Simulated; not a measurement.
# B3As: from a guess to a relaxed structure, part 2 of 2

Where does this trial cell of B3As go when cell and atoms are let free?

DFT PBE, scalar-relativistic, plane waves, PAW. Earlier steps stand in the parts before.

### 4 Final relaxation

The end of the coarse run is made exact in the group found at a tolerance of 0.06 Å and reduced to its primitive cell.

File input.yaml:

```yaml
crystal:
  lattice:
    - [4.2788899685, 0.0, 0.0]
    - [0.0, 4.2788899685, 0.0]
    - [0.0, 0.0, 4.2788899685]
  atoms:
    - { symbol: B, position: [0.25, 0.0, 0.5] }
    - { symbol: B, position: [0.75, 0.0, 0.5] }
    - { symbol: B, position: [0.5, 0.25, 0.0] }
    - { symbol: B, position: [0.5, 0.75, 0.0] }
    - { symbol: B, position: [0.0, 0.5, 0.25] }
    - { symbol: B, position: [0.0, 0.5, 0.75] }
    - { symbol: As, position: [0.0, 0.0, 0.0] }
    - { symbol: As, position: [0.5, 0.5, 0.5] }
basis:
  ecutwfc: 420
kpoints:
  mp_grid: { grid: [10, 10, 10] }
hamiltonian:
  xc: pbe
scf:
  occupations: { method: gaussian, width: 0.1 }
output:
  forces: true
  stress: true
  eigenvalues: true
relax:
  adjacent_minimum: "off"
  f_tol: 0.01
  max_steps: 80
  cell: { stress_tol: 0.05 }
```

Run with:

```bash
dft run input.yaml --threads 1 --pin off --max-ram 2560MiB --backend cpu --events-out ev --progress --plain --runs-dir out
```

Output, shortened:

```text
Warning: RAYON_NUM_THREADS=1 ignored (pool sized by the plan → 1); use --threads N
[...]
Pseudopotentials: kind: paw
Pseudopotential: B, paw, valence charge 3, recommended cutoff 420 eV (normal), B.paw
Pseudopotential: As, paw, valence charge 15, recommended cutoff 420 eV (normal), As.paw
Functional definition: PBE
[...]
Crystal: 8 atoms, lattice volume = 78.342 Å³
Basis set: ecut = 420 eV, 1551 PW (Γ), exchange–correlation on 60×60×60 points (8 copies of the dense FFT grid, shifted against one another)
Bands: 32, of which v1, the nominal top of the filled ones, is band 24 counted from 1 (23 counted from 0)
Symmetry: 48 space group operations
Space group: Pm-3n (ITA 223), of the structure as read, at distance tolerance 4.3e-5 Å
k-points: 56 of 1000
[...]
SCF iter   1: F=—  HF=-10631.892684 eV  |F-HF|=—  |Δ(HF+E_count)|=         —  Δρ=4.41e-3  dr2=1.86e-2  ethr=1.77e-3  ⟨swp⟩=4.0  Hψ=6645  notcnv=0
[...]
  F+E_penalty+E_count = -10631.88801490 eV   max|allowed force component| = 1.128e-16 eV/Å   (the final SCF, on the basis selected at the relaxed cell)
  cell:  # Å, volume = 78.9114 Å³
    - [4.289235326790107, 1.670142373648306e-33, -4.81482486096809e-35]
    - [1.670142373648306e-33, 4.289235326790107, 0.0]
    - [-4.81482486096809e-35, 0.0, 4.289235326790107]
  atoms:
    - { symbol: B, position: [0.24999999999999997, -4.0013805396306945e-35, 0.49999999999999994] }
    - { symbol: B, position: [0.75, 4.250459518662994e-35, 0.49999999999999994] }
    - { symbol: B, position: [0.49999999999999994, 0.24999999999999997, -5.567647766604407e-36] }
    - { symbol: B, position: [0.49999999999999994, 0.75, -2.1508702424671764e-35] }
    - { symbol: B, position: [-2.4614863810251207e-36, 0.49999999999999994, 0.24999999999999997] }
    - { symbol: B, position: [-4.7471523062627063e-35, 0.49999999999999994, 0.75] }
    - { symbol: As, position: [6.317815044631106e-35, -9.069405177705599e-36, 4.278297757496018e-36] }
    - { symbol: As, position: [0.49999999999999994, 0.49999999999999994, 0.49999999999999994] }
```

It took 63 s on 1 thread of Intel Xeon at 2.50GHz (Skylake/Cascade Lake), shared host; peak memory 0.44 GiB.

The steps of the relaxation:

| step | energy from step 1 (eV/cell) | largest force component (eV/Å) | pressure (GPa) | volume (Å³) |
| --- | --- | --- | --- | --- |
| 1 | 0.0000 | 0.0000 | 0.84 | 78.34 |
| 2 | -0.0010 | 0.0000 | 0.27 | 78.73 |
| 3 | -0.0010 | 0.0000 | 0.00 | 78.91 |
| 4 | -0.0015 | 0.0000 | 0.01 | 78.91 |

Step 1 is the start. Step 4 repeats the geometry before it on a plane-wave basis chosen anew for that cell, so its energy need not be comparable with the rows above.

|  | before | after | change |
| --- | --- | --- | --- |
| a (Å) | 4.279 | 4.289 | +0.2 % |
| b (Å) | 4.279 | 4.289 | +0.2 % |
| c (Å) | 4.279 | 4.289 | +0.2 % |
| volume (Å³/atom) | 9.79 | 9.86 | +0.7 % |
| shortest distance (Å) | 2.139 | 2.145 | +0.2 % |
| space group (0.01 Å) | Pm-3n | Pm-3n | same |

Forces and stress were held to the start's 48 operations: a distortion of lower symmetry was not tested.

### 5 A run with other settings

Edit input.yaml of step 4 so:

```diff
@@ -2,5 +2,5 @@
   lattice:
-    - [4.2788899685, 0.0, 0.0]
-    - [0.0, 4.2788899685, 0.0]
-    - [0.0, 0.0, 4.2788899685]
+    - [4.2892353268, 0.0, 0.0]
+    - [0.0, 4.2892353268, 0.0]
+    - [0.0, 0.0, 4.2892353268]
   atoms:
@@ -22,10 +22,7 @@
   occupations: { method: gaussian, width: 0.1 }
+  max_iter: 50
 output:
   forces: true
+  eigenvalues: true
   stress: true
-  eigenvalues: true
-relax:
-  adjacent_minimum: "off"
-  f_tol: 0.01
-  max_steps: 80
-  cell: { stress_tol: 0.05 }
+total_charge: 4
```

Run with:

```bash
dft run input.yaml --threads 1 --pin off --max-ram 2560MiB --backend cpu --events-out ev --progress --plain --runs-dir out
```

Output, shortened:

```text
Warning: RAYON_NUM_THREADS=1 ignored (pool sized by the plan → 1); use --threads N
[...]
[... 4 set-up lines as earlier in the session ...]
[...]
Crystal: 8 atoms, lattice volume = 78.911 Å³
Basis set: ecut = 420 eV, 1551 PW (Γ), exchange–correlation on 60×60×60 points (8 copies of the dense FFT grid, shifted against one another)
Bands: 30, of which v1, the nominal top of the filled ones, is band 22 counted from 1 (21 counted from 0)
[... 2 set-up lines as earlier in the session ...]
k-points: 56 of 1000
[...]
SCF iter   1: F=—  HF=-10698.003684 eV  |F-HF|=—  |Δ(HF+E_count)|=         —  Δρ=1.97e-1  dr2=4.63e1  ethr=1.77e-3  ⟨swp⟩=5.0  Hψ=6471  notcnv=0
[...]
SCF converged after 8 iterations
Free energy (F): -10679.228781 eV
[...]
E sigma→0 (E₀):  -10679.220869 eV
Entropy (-TS):   -0.015825 eV (-1.978 meV/atom)
Fermi energy:    11.388405 eV
[...]
--- Forces (eV/Å), atoms counted from 1 ---
  atom   1  B      0.00000000    -0.00000000     0.00000000
  atom   2  B      0.00000000     0.00000000     0.00000000
  atom   3  B     -0.00000000    -0.00000000     0.00000000
  atom   4  B      0.00000000    -0.00000000    -0.00000000
  atom   5  B     -0.00000000    -0.00000000     0.00000000
  atom   6  B      0.00000000     0.00000000     0.00000000
  atom   7  As     0.00000000    -0.00000000    -0.00000000
  atom   8  As     0.00000000    -0.00000000    -0.00000000
[...]
--- Stress (GPa, compression-positive) ---
       22.258529       0.000000       0.000000
       -0.000000      22.258529      -0.000000
        0.000000       0.000000      22.258529
  P = ⅓ Tr σ = 22.2585 GPa (222.585 kbar)
--- Band table (eV; the first three rows and the last of 56) ---
[...]
```

It took 18 s on 1 thread of Intel Xeon at 2.50GHz (Skylake/Cascade Lake), shared host; peak memory 0.41 GiB.

### 6 Checking the result

The program finished normally. It gives a pressure of 22 GPa, far from the sound run.

The suspect setting: total_charge is 4. The net charge is not the one intended, so the run treats another number of electrons.

The way back: delete total_charge (the default then holds).

```
    run     ending   energy change  pressure (GPa)  gap (eV)  force (eV/Å)  cycles  time
 step 4  converged               -             0.0      0.00          0.00       -  63 s
altered  converged  not comparable            22.3      0.00          0.00       8  18 s
```

A change of charge puts the total energy on another scale; the pressure goes from 0.0 to 22.3 GPa. A charged periodic cell is neutralised by a uniform background, so its energy and pressure also depend on the cell's size.

### 7 What came out

The summary covers parts 1 to 2. Changes of volume or cell count from the first structure of part 1.

```
                              quantity                                                                      value
symmetry at the end (tolerance 0.05 Å)                                                space group Pm-3n (No. 223)
                     conventional cell  a = 4.289 Å, b = 4.289 Å, c = 4.289 Å, α = 90.00°, β = 90.00°, γ = 90.00°
                                volume                                                               9.86 Å³/atom
              energy over the elements                                                              +1.98 eV/atom
                       gap on the mesh                                                               none (metal)
```

In words: The space group Pm-3n (No. 223) is kept, and the volume per atom shrinks by 28.5 % from the first guess. With a positive formation energy it can't be a ground state. No finished test with a distortion of lower symmetry is shown, so the end may be a saddle point.
